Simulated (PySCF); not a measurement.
# C₄H₉OPSe: a tour of settings

Aim: see how C₄H₉OPSe (`[Se]=[PH]1CCOCC1`) answers to the choice of functional, basis, grid and SCF options.

Programs: PySCF 2.14.0, with density-fitted response routines of our own. Each step states its level of theory. These are calculated values for one molecule in the gas phase, unless marked as measured. Atoms count from 0, in the outputs and in this text.

## Step 1: The starting structure

16 atoms, charge 0, multiplicity 1; geometry from: GFN2-xTB.

Bonds of the start (Å): Se0–P1 2.08, P1–C2 1.84, C2–C3 1.53, C3–O4 1.41, O4–C5 1.41, C5–C6 1.53, C6–P1 1.84, P1–H7 1.40, C2–H8 1.09, C2–H9 1.09, C3–H10 1.09, C3–H11 1.10, C5–H12 1.10, C5–H13 1.09, C6–H14 1.09, C6–H15 1.09.

## Step 2: Nuclear shieldings: PBE0/pcSseg-1

Job settings and geometry (Å):

```
{"job": {"kind": "nmr", "xc": "PBE0", "basis": "pcSseg-1", "pop": false}, "charge": 0, "multiplicity": 1}
Se     0.198292    -0.603420     2.820218
P     -0.078530    -1.156450     0.837950
C     -1.477977    -0.338440    -0.030462
C     -1.062663     1.121028    -0.240573
O      0.068029     1.249953    -1.066827
C      1.257308     0.794969    -0.470017
C      1.295849    -0.727677    -0.305830
H     -0.296897    -2.517384     0.590662
H     -1.665279    -0.825431    -0.989512
H     -2.373536    -0.387741     0.592023
H     -1.859556     1.674829    -0.743386
H     -0.872079     1.586178     0.740230
H      1.390865     1.265169     0.517605
H      2.062439     1.127429    -1.129797
H      1.159039    -1.222600    -1.269138
H      2.247098    -1.031468     0.135443
```

With the program's defaults for keys left out, this is: GIAO PBE0/pcSseg-1 NMR shielding, non-relativistic, gas phase.

The run is started by

```bash
$ OMP_NUM_THREADS=1 python probes_run.py task.json out
```

One launch serves the whole session: the jobs run in the order shown.

Log:

```text
coarse grid: 61896 points
cycle   1  E = -2974.9201167087  dE =  5.203e-02  |g| = 8.489e-01  |ddm| = 3.780e+00
cycle   2  E = -2974.8548684417  dE =  6.525e-02  |g| = 8.644e-01  |ddm| = 1.808e+00
cycle   3  E = -2974.9936218241  dE = -1.388e-01  |g| = 2.739e-01  |ddm| = 1.323e+00
cycle   4  E = -2975.0069510931  dE = -1.333e-02  |g| = 4.874e-02  |ddm| = 2.788e-01
cycle   5  E = -2975.0072917626  dE = -3.407e-04  |g| = 1.791e-02  |ddm| = 6.555e-02
cycle   6  E = -2975.0073801587  dE = -8.840e-05  |g| = 3.369e-03  |ddm| = 3.347e-02
cycle   7  E = -2975.0073830387  dE = -2.880e-06  |g| = 1.679e-03  |ddm| = 7.818e-03
final grid: 129392 points
cycle   8  E = -2975.0073891431  dE =  6.891e-07  |g| = 2.446e-03  |ddm| = 5.156e-03
cycle   9  E = -2975.0073872627  dE =  1.880e-06  |g| = 3.698e-03  |ddm| = 8.183e-03
cycle  10  E = -2975.0073905668  dE = -3.304e-06  |g| = 2.374e-04  |ddm| = 5.168e-03
cycle  11  E = -2975.0073905813  dE = -1.453e-08  |g| = 2.062e-05  |ddm| = 3.017e-04
cycle  12  E = -2975.0073905814  dE = -6.639e-11  |g| = 7.328e-06  |ddm| = 2.110e-05
converged SCF energy = -2975.0073905814

GIAO shielding tensors (ppm)
atom      isotropic    diamagn.    paramagn.     s11        s22        s33       span
  0 Se    2315.817    3000.347    -684.530   2058.950   2316.033   2572.468    513.517
  1 P      334.505     963.828    -629.324    249.125    260.433    493.956    244.831
  2 C      152.223     255.984    -103.762    138.792    149.460    168.416     29.624
  3 C      122.595     245.018    -122.423     92.438     99.925    175.422     82.984
  4 O      282.723     395.928    -113.205    225.448    293.671    329.051    103.603
  5 C      122.625     245.040    -122.415     92.411     99.977    175.488     83.078
  6 C      152.253     255.943    -103.690    138.510    149.637    168.613     30.103
  7 H       24.398      27.697      -3.299     18.837     21.215     33.142     14.305
  8 H       29.548      31.390      -1.842     26.220     26.595     35.830      9.610
  9 H       30.290      30.225       0.065     25.748     28.811     36.310     10.562
 10 H       27.529      28.667      -1.138     22.179     26.495     33.912     11.733
 11 H       27.108      29.554      -2.446     22.798     28.249     30.277      7.479
 12 H       27.103      29.568      -2.466     22.771     28.289     30.249      7.479
 13 H       27.529      28.680      -1.151     22.164     26.511     33.911     11.748
 14 H       29.548      31.371      -1.823     26.204     26.596     35.844      9.639
 15 H       30.298      30.226       0.072     25.748     28.829     36.317     10.569
```

It took 84 s on 1 thread of AMD EPYC, shared host; peak memory 0.84 GiB.

The references, computed at this level on geometries of the same kind, shield at (ppm): 1H TMS 31.72, 13C TMS 186.9, 17O H2O 336.1, 31P H3PO4 318.4, 77Se Me2Se 1758. Their shielding less the atom's gives the shift. The references are single molecules in the gas phase, so shifts against H2O, NH3, PH3, H3PO4 or CFCl3 are not on the usual liquid scales and can be off by tens of ppm. Atoms listed in one row are averaged.

| atoms | environment | σ (ppm) | δ (ppm) |
| --- | --- | --- | --- |
| C3, C5 | sp3 CH2 bonded to O | 122.6 | 64.3 |
| C2, C6 | sp3 CH2 bonded to P | 152.2 | 34.7 |
| H7 | hydrogen on a phosphorus bonded to 2 C, Se, in a 6-membered ring | 24.40 | 7.32 |
| H11, H12 | hydrogen on an sp3 CH2 bonded to O | 27.11 | 4.61 |
| H10, H13 | hydrogen on an sp3 CH2 bonded to O | 27.53 | 4.19 |
| H8, H14 | hydrogen on an sp3 CH2 bonded to P | 29.55 | 2.17 |
| H9, H15 | hydrogen on an sp3 CH2 bonded to P | 30.29 | 1.42 |
| Se0 | selenium bonded to P | 2316 | -558 |
| P1 | phosphorus bonded to 2 C, Se, H, in a 6-membered ring | 334.5 | -16.1 |
| O4 | ether oxygen | 282.7 | 53.4 |

Ring of atoms P1, C2, C3, O4, C5, C6: NICS(0) -2.3, NICS(1) -2.0, NICS(1)zz 3.1 ppm (means of both faces). The ring holds saturated atoms, so no π current runs round it: these values come from its σ bonds, any local π bonds and neighbouring rings, and say nothing of aromaticity.

Orbitals, density, ELF and potential are computed afterwards from the orbital file.

Frontier orbitals at PBE0/pcSseg-1, with the share of their density that lies nearest to each atom:

```
orbital  energy (eV)                     lies on
   HOMO        -6.24                    Se0 81 %
   LUMO         0.40  H7 32 %; P1 19 %; Se0 17 %
```

ELF in a plane through or near 7 of the atoms.

Values, 10 rows by 14 columns:
```
0.00 0.00 0.00 0.00 0.00 0.00 0.00 0.00 0.00 0.00 0.00 0.00 0.00 0.00
0.00 0.00 0.00 0.00 0.00 0.00 0.00 0.01 0.00 0.00 0.00 0.00 0.00 0.00
0.00 0.00 0.00 0.00 0.00 0.04 0.64 0.90 0.30 0.01 0.00 0.00 0.00 0.00
0.00 0.00 0.02 0.41 0.15 0.19 0.40 0.19 0.42 0.08 0.37 0.27 0.00 0.00
0.00 0.00 0.67 1.00 0.98 0.66 0.82 0.20 0.93 0.76 1.00 0.99 0.08 0.00
0.00 0.00 0.01 0.09 0.42 0.93 0.43 0.04 0.78 0.86 0.20 0.05 0.00 0.00
0.00 0.00 0.02 0.84 0.97 0.24 0.81 0.70 0.31 0.79 0.97 0.50 0.00 0.00
0.00 0.00 0.00 0.79 0.96 0.13 0.42 0.82 0.11 0.54 0.96 0.31 0.00 0.00
0.00 0.00 0.00 0.00 0.00 0.00 0.00 0.03 0.00 0.00 0.00 0.00 0.00 0.00
0.00 0.00 0.00 0.00 0.00 0.00 0.00 0.00 0.00 0.00 0.00 0.00 0.00 0.00
```
The map spans 9.9 Å across and 10.3 Å up, centred on the molecule. Atoms in the plane (x, y in Å): P1 (0.0, 1.4), C3 (1.2, -1.0), C5 (-1.2, -1.0), H9 (2.3, 0.8), H10 (2.0, -1.7), H13 (-2.0, -1.7), H15 (-2.3, 0.8).

log10 of the density (e/Å³) in the same plane.

Ten even steps from '0' (-4.0) to '9' (1.4):
```
0000000000000000000000000000
0000000000001111000000000000
0000000000122222110000000000
0000000012234444322100000000
0000001123345665433211000000
0000012233456666543322100000
0001234444566776655444321000
0012355666677997766665532100
0013456777777777777776542100
0012356777776666777776532100
0002344567776556777654432000
0001234667987777897664321000
0001245677877887787765421000
0001245677667887667765421000
0001134555555665555554311000
0000122333344444433332210000
0000001111122222111110000000
0000000000000000000000000000
0000000000000000000000000000
0000000000000000000000000000
```
The map spans 9.9 Å across and 10.3 Å up, centred on the molecule. Atoms in the plane (x, y in Å): P1 (0.0, 1.4), C3 (1.2, -1.0), C5 (-1.2, -1.0), H9 (2.3, 0.8), H10 (2.0, -1.7), H13 (-2.0, -1.7), H15 (-2.3, 0.8).

On the surface of density 0.002 e/bohr³ the electrostatic potential runs from -1.22 V near O4 to 1.28 V near H14.

## Step 3: NMR shieldings: LDA/def2-SVP

The job, as its differences from that of step 2:

```diff
@@ -1,2 +1,2 @@
-{"job": {"kind": "nmr", "xc": "PBE0", "basis": "pcSseg-1", "pop": false}, "charge": 0, "multiplicity": 1}
+{"job": {"kind": "nmr", "xc": "LDA", "basis": "def2-SVP", "pop": false}, "charge": 0, "multiplicity": 1}
 Se     0.198292    -0.603420     2.820218
```

Method: GIAO LDA/def2-SVP NMR shielding, non-relativistic, gas phase.

Log:

```text
coarse grid: 61896 points
cycle   1  E = -2968.6251191159  dE = -4.226e-02  |g| = 7.109e-01  |ddm| = 4.281e+00
cycle   2  E = -2968.3400811195  dE =  2.850e-01  |g| = 1.309e+00  |ddm| = 3.382e+00
cycle   3  E = -2968.7360823516  dE = -3.960e-01  |g| = 2.340e-01  |ddm| = 2.570e+00
cycle   4  E = -2968.7464733011  dE = -1.039e-02  |g| = 9.473e-02  |ddm| = 3.996e-01
cycle   5  E = -2968.7487130897  dE = -2.240e-03  |g| = 2.873e-02  |ddm| = 2.073e-01
cycle   6  E = -2968.7489405196  dE = -2.274e-04  |g| = 1.480e-02  |ddm| = 9.211e-02
cycle   7  E = -2968.7489945135  dE = -5.399e-05  |g| = 2.412e-03  |ddm| = 2.667e-02
cycle   8  E = -2968.7489960359  dE = -1.522e-06  |g| = 6.579e-04  |ddm| = 3.967e-03
final grid: 129392 points
cycle   9  E = -2968.7489472221  dE =  3.245e-07  |g| = 1.304e-03  |ddm| = 6.936e-03
cycle  10  E = -2968.7489449724  dE =  2.250e-06  |g| = 2.892e-03  |ddm| = 7.787e-03
cycle  11  E = -2968.7489477531  dE = -2.781e-06  |g| = 3.556e-04  |ddm| = 5.843e-03
cycle  12  E = -2968.7489477827  dE = -2.959e-08  |g| = 3.856e-05  |ddm| = 6.135e-04
cycle  13  E = -2968.7489477830  dE = -3.497e-10  |g| = 5.384e-06  |ddm| = 5.540e-05
converged SCF energy = -2968.7489477830

GIAO shielding tensors (ppm)
atom      isotropic    diamagn.    paramagn.     s11        s22        s33       span
  0 Se    2278.527    2999.539    -721.012   2004.129   2271.473   2559.981    555.852
  1 P      388.697     965.254    -576.556    293.258    319.118    553.717    260.459
  2 C      158.778     254.169     -95.391    143.680    156.185    176.469     32.790
  3 C      130.336     246.163    -115.827     98.330    108.303    184.374     86.044
  4 O      287.431     393.543    -106.112    225.304    292.688    344.300    118.995
  5 C      130.354     246.188    -115.834     98.294    108.353    184.416     86.121
  6 C      158.807     254.127     -95.321    143.387    156.372    176.660     33.273
  7 H       23.477      28.332      -4.856     17.899     20.036     32.494     14.595
  8 H       29.213      31.478      -2.265     25.749     26.526     35.362      9.612
  9 H       30.030      29.904       0.126     25.804     28.598     35.689      9.886
 10 H       27.119      28.122      -1.003     21.929     26.252     33.175     11.245
 11 H       26.649      30.554      -3.905     22.375     27.845     29.726      7.351
 12 H       26.643      30.580      -3.937     22.347     27.882     29.700      7.353
 13 H       27.119      28.137      -1.018     21.914     26.268     33.175     11.261
 14 H       29.214      31.457      -2.243     25.737     26.529     35.375      9.638
 15 H       30.039      29.905       0.134     25.804     28.616     35.698      9.893
```

Wall time 54 s (1 thread of AMD EPYC, shared host); peak memory 0.74 GiB.

This run: σ C3 130.3, C2 158.8, Se0 2279, P1 388.7, H7 23.48, H11 26.65 ppm (means over like atoms).

## Step 4: Spin-spin couplings: mPW1PW91/cc-pVDZ

The job, as its differences from that of step 3:

```diff
@@ -1,2 +1,2 @@
-{"job": {"kind": "nmr", "xc": "LDA", "basis": "def2-SVP", "pop": false}, "charge": 0, "multiplicity": 1}
+{"job": {"kind": "j", "xc": "mPW1PW91", "basis": "cc-pVDZ", "grid": 1, "scf": {"conv": 1e-11}}, "charge": 0, "multiplicity": 1}
 Se     0.198292    -0.603420     2.820218
```

With the program's defaults for keys left out, this is: mPW1PW91/cc-pVDZ indirect spin-spin coupling, non-relativistic, gas phase.

Log:

```text
final grid: 61896 points
cycle   1  E = -2976.0225786171  dE =  2.509e-01  |g| = 6.117e-01  |ddm| = 7.146e+00
cycle   2  E = -2975.9303727695  dE =  9.221e-02  |g| = 8.824e-01  |ddm| = 2.661e+00
cycle   3  E = -2976.1102060849  dE = -1.798e-01  |g| = 1.059e-01  |ddm| = 1.536e+00
cycle   4  E = -2976.1128365700  dE = -2.630e-03  |g| = 3.954e-02  |ddm| = 2.414e-01
cycle   5  E = -2976.1132336450  dE = -3.971e-04  |g| = 1.074e-02  |ddm| = 8.022e-02
cycle   6  E = -2976.1132639569  dE = -3.031e-05  |g| = 3.071e-03  |ddm| = 2.805e-02
cycle   7  E = -2976.1132662506  dE = -2.294e-06  |g| = 8.185e-04  |ddm| = 7.160e-03
cycle   8  E = -2976.1132664534  dE = -2.028e-07  |g| = 1.367e-04  |ddm| = 1.712e-03
cycle   9  E = -2976.1132664587  dE = -5.219e-09  |g| = 3.834e-05  |ddm| = 3.521e-04
cycle  10  E = -2976.1132664591  dE = -4.011e-10  |g| = 7.468e-06  |ddm| = 8.686e-05
cycle  11  E = -2976.1132664591  dE = -2.274e-11  |g| = 2.367e-06  |ddm| = 1.761e-05
cycle  12  E = -2976.1132664591  dE =  9.095e-13  |g| = 8.310e-07  |ddm| = 6.412e-06
converged SCF energy = -2976.1132664591

Indirect spin-spin couplings (Hz)
  i      j    bonds     total        FC       PSO       DSO        SD
  1 P    2 C    1     55.348    53.504    -2.916     0.371     4.389
  1 P    3 C    2     -2.448    -2.267    -0.105     0.144    -0.221
  1 P    4 O    3     -3.268    -3.490     0.275    -0.033    -0.020
  1 P    5 C    2     -2.369    -2.187    -0.105     0.145    -0.223
  1 P    6 C    1     55.352    53.515    -2.919     0.371     4.385
  1 P    7 H    1    362.626   361.134     0.358     1.371    -0.236
  1 P    8 H    2     -6.830    -6.733    -0.345     0.219     0.029
  1 P    9 H    2    -14.748   -15.067    -0.278     0.267     0.331
  1 P   10 H    3     24.988    24.910     0.429    -0.416     0.065
  1 P   11 H    3      7.990     7.568     0.072     0.504    -0.154
  1 P   12 H    3      7.988     7.562     0.071     0.510    -0.155
  1 P   13 H    3     25.041    24.964     0.430    -0.416     0.063
  1 P   14 H    2     -6.784    -6.692    -0.341     0.215     0.034
  1 P   15 H    2    -14.794   -15.113    -0.279     0.267     0.331
  2 C    3 C    1     48.133    48.475    -0.638     0.297         -
  2 C    4 O    2     -1.454    -1.555     0.128    -0.027         -
  2 C    5 C    3      1.436     1.429    -0.019     0.026         -
  2 C    6 C    2      0.027     0.026    -0.045     0.046         -
  2 C    7 H    2      4.116     4.165    -0.065     0.016         -
  2 C    8 H    1    143.440   141.709     0.601     1.129         -
  2 C    9 H    1    142.832   141.153     0.564     1.115         -
  2 C   10 H    2      0.263     0.182     0.062     0.019         -
  2 C   11 H    2      0.963     0.785     0.024     0.154         -
  2 C   12 H    4      0.262     0.199     0.100    -0.037         -
  2 C   13 H    4     -0.901    -0.809     0.251    -0.344         -
  2 C   14 H    3      0.135    -0.018     0.016     0.137         -
  2 C   15 H    3      2.367     2.546     0.205    -0.383         -
  3 C    4 O    1     13.047    13.557    -0.350    -0.160         -
  3 C    5 C    2     -3.561    -3.343    -0.237     0.019         -
  3 C    6 C    3      1.411     1.403    -0.018     0.025         -
  3 C    7 H    3      1.583     1.819     0.140    -0.376         -
  3 C    8 H    2     -3.235    -3.295    -0.019     0.079         -
  3 C    9 H    2     -1.228    -1.445     0.112     0.105         -
  3 C   10 H    1    148.412   147.438    -0.145     1.120         -
  3 C   11 H    1    152.717   151.626    -0.169     1.260         -
  3 C   12 H    3      3.194     3.018    -0.057     0.233         -
  3 C   13 H    3      7.052     7.228     0.342    -0.518         -
  3 C   15 H    4     -0.295    -0.189     0.222    -0.328         -
  4 O    5 C    1     13.057    13.564    -0.347    -0.160         -
  4 O    6 C    2     -1.452    -1.548     0.123    -0.026         -
  4 O    7 H    4     -0.624    -0.727    -0.073     0.176         -
  4 O    8 H    3     -0.386    -0.226    -0.084    -0.077         -
  4 O    9 H    3     -2.843    -3.051     0.003     0.205         -
  4 O   10 H    2    -10.473    -9.890    -0.574    -0.009         -
  4 O   11 H    2     -2.097    -1.631    -0.482     0.016         -
  4 O   12 H    2     -2.095    -1.629    -0.481     0.015         -
  4 O   13 H    2    -10.464    -9.882    -0.573    -0.009         -
  4 O   14 H    3     -0.382    -0.221    -0.086    -0.075         -
  4 O   15 H    3     -2.845    -3.053     0.003     0.204         -
  5 C    6 C    1     48.082    48.423    -0.637     0.297         -
  5 C    7 H    3      1.555     1.792     0.140    -0.377         -
  5 C    9 H    4     -0.288    -0.181     0.222    -0.328         -
  5 C   10 H    3      7.053     7.230     0.342    -0.518         -
  5 C   11 H    3      3.159     2.984    -0.056     0.230         -
  5 C   12 H    1    152.648   151.555    -0.169     1.263         -
  5 C   13 H    1    148.345   147.370    -0.146     1.121         -
  5 C   14 H    2     -3.225    -3.285    -0.017     0.077         -
  5 C   15 H    2     -1.242    -1.461     0.112     0.107         -
  6 C    7 H    2      4.098     4.149    -0.063     0.013         -
  6 C    8 H    3      0.137    -0.017     0.014     0.140         -
  6 C    9 H    3      2.369     2.548     0.204    -0.383         -
  6 C   10 H    4     -0.892    -0.800     0.251    -0.343         -
  6 C   11 H    4      0.262     0.201     0.101    -0.040         -
  6 C   12 H    2      0.961     0.782     0.022     0.156         -
  6 C   13 H    2      0.283     0.202     0.062     0.019         -
  6 C   14 H    1    143.510   141.783     0.599     1.128         -
  6 C   15 H    1    142.891   141.212     0.564     1.116         -
  7 H    8 H    3      1.068     0.479    -0.207     0.796         -
  7 H    9 H    3     -0.062    -0.033     0.292    -0.320         -
  7 H   10 H    4      1.240     1.890     0.890    -1.539         -
  7 H   11 H    4     -1.673    -0.458     0.691    -1.906         -
  7 H   12 H    4     -1.674    -0.452     0.690    -1.912         -
  7 H   13 H    4      1.274     1.928     0.891    -1.545         -
  7 H   14 H    3      1.061     0.479    -0.203     0.786         -
  7 H   15 H    3     -0.098    -0.056     0.299    -0.341         -
  8 H    9 H    2    -11.878   -12.017     1.832    -1.693         -
  8 H   10 H    3      3.037     2.789     0.291    -0.043         -
  8 H   11 H    3      8.609     9.167     1.725    -2.284         -
  8 H   12 H    5     -0.425    -0.059     1.006    -1.372         -
  8 H   13 H    5     -0.168     0.118     0.816    -1.102         -
  8 H   14 H    4      0.797     0.121    -0.800     1.476         -
  8 H   15 H    4     -0.710    -0.250     0.869    -1.328         -
  9 H   10 H    3      2.063     1.724     0.315     0.025         -
  9 H   11 H    3      1.231     0.583     0.177     0.472         -
  9 H   12 H    5     -0.313    -0.039     0.683    -0.957         -
  9 H   14 H    4     -0.714    -0.254     0.868    -1.328         -
  9 H   15 H    4      0.984     1.854     1.018    -1.889         -
 10 H   11 H    2    -11.514   -11.463     1.453    -1.504         -
 10 H   12 H    4     -0.676    -0.370     1.071    -1.377         -
 10 H   13 H    4     -0.505    -0.002     1.356    -1.859         -
 10 H   14 H    5     -0.173     0.113     0.815    -1.101         -
 11 H   12 H    4      1.153    -0.147    -1.593     2.893         -
 11 H   13 H    4     -0.675    -0.369     1.068    -1.374         -
 11 H   14 H    5     -0.426    -0.058     1.007    -1.376         -
 11 H   15 H    5     -0.313    -0.039     0.683    -0.957         -
 12 H   13 H    2    -11.535   -11.486     1.453    -1.502         -
 12 H   14 H    3      8.630     9.188     1.725    -2.283         -
 12 H   15 H    3      1.255     0.599     0.170     0.487         -
 13 H   14 H    3      3.031     2.784     0.294    -0.047         -
 13 H   15 H    3      2.068     1.726     0.313     0.029         -
 14 H   15 H    2    -11.895   -12.034     1.833    -1.694         -
```

It took 78 s on 1 thread of AMD EPYC, shared host; peak memory 0.86 GiB.

This basis has no tight s functions, so the Fermi-contact terms are rough.

A choice of the couplings up to four bonds, sorted by the number of bonds, with means over like pairs; isotopes 13C, 1H, 17O, 31P:

| pair | bonds | J (Hz) | Fermi contact (Hz) | dihedral (°) |
| --- | --- | --- | --- | --- |
| P1–H7 | 1 | 362.6 | 361.1 | – |
| C3–H11 | 1 | 152.7 | 151.6 | – |
| C3–H10 | 1 | 148.4 | 147.4 | – |
| C2–H8 | 1 | 143.5 | 141.7 | – |
| C2–H9 | 1 | 142.9 | 141.2 | – |
| P1–C2 | 1 | 55.3 | 53.5 | – |
| C2–C3 | 1 | 48.1 | 48.4 | – |
| C3–O4 | 1 | 13.1 | 13.6 | – |
| P1–H9 | 2 | -14.8 | -15.1 | – |
| H8–H9 | 2 | -11.9 | -12.0 | – |
| H10–H11 | 2 | -11.5 | -11.5 | – |
| O4–H10 | 2 | -10.5 | -9.9 | – |
| P1–H8 | 2 | -6.8 | -6.7 | – |
| C2–H7 | 2 | 4.1 | 4.2 | – |
| C3–C5 | 2 | -3.6 | -3.3 | – |
| C3–H8 | 2 | -3.2 | -3.3 | – |
| P1–C3 | 2 | -2.4 | -2.2 | – |
| P1–H10 | 3 | 25.0 | 24.9 | -179 |
| H8–H11 | 3 | 8.6 | 9.2 | -180 |
| P1–H11 | 3 | 8.0 | 7.6 | -60 |
| C3–H13 | 3 | 7.1 | 7.2 | -169 |
| P1–O4 | 3 | -3.3 | -3.5 | – |
| C3–H12 | 3 | 3.2 | 3.0 | -52 |
| H8–H10 | 3 | 3.0 | 2.8 | 61 |
| O4–H9 | 3 | -2.8 | -3.1 | -178 |
| C2–H15 | 3 | 2.4 | 2.5 | 172 |
| H7–H11 | 4 | -1.7 | -0.5 | – |
| H7–H10 | 4 | 1.3 | 1.9 | – |
| H11–H12 | 4 | 1.2 | -0.1 | – |

The spin-dipole term was solved for some atoms only; pairs without it lack that part.

The response was solved for the nuclei of C, H, P alone, so couplings that need other nuclei can be missing.

Quadrupole couplings from the field gradients of the same density:

```csv
atom,isotope,eQq/h (MHz),η
O4,17O,11.1,0.99
```

Joined with the shifts from before (PBE0/pcSseg-1, unscaled), the couplings predict the line list below for 500 MHz.

1H NMR δ 7.32 (d of sept, J = 362.6, 1.3 Hz, 1H), 4.61 (m, 2H), 4.19 (m, 2H), 2.17 (m, 2H), 1.42 (m, 2H).

(Continued in part 2 of 2.)
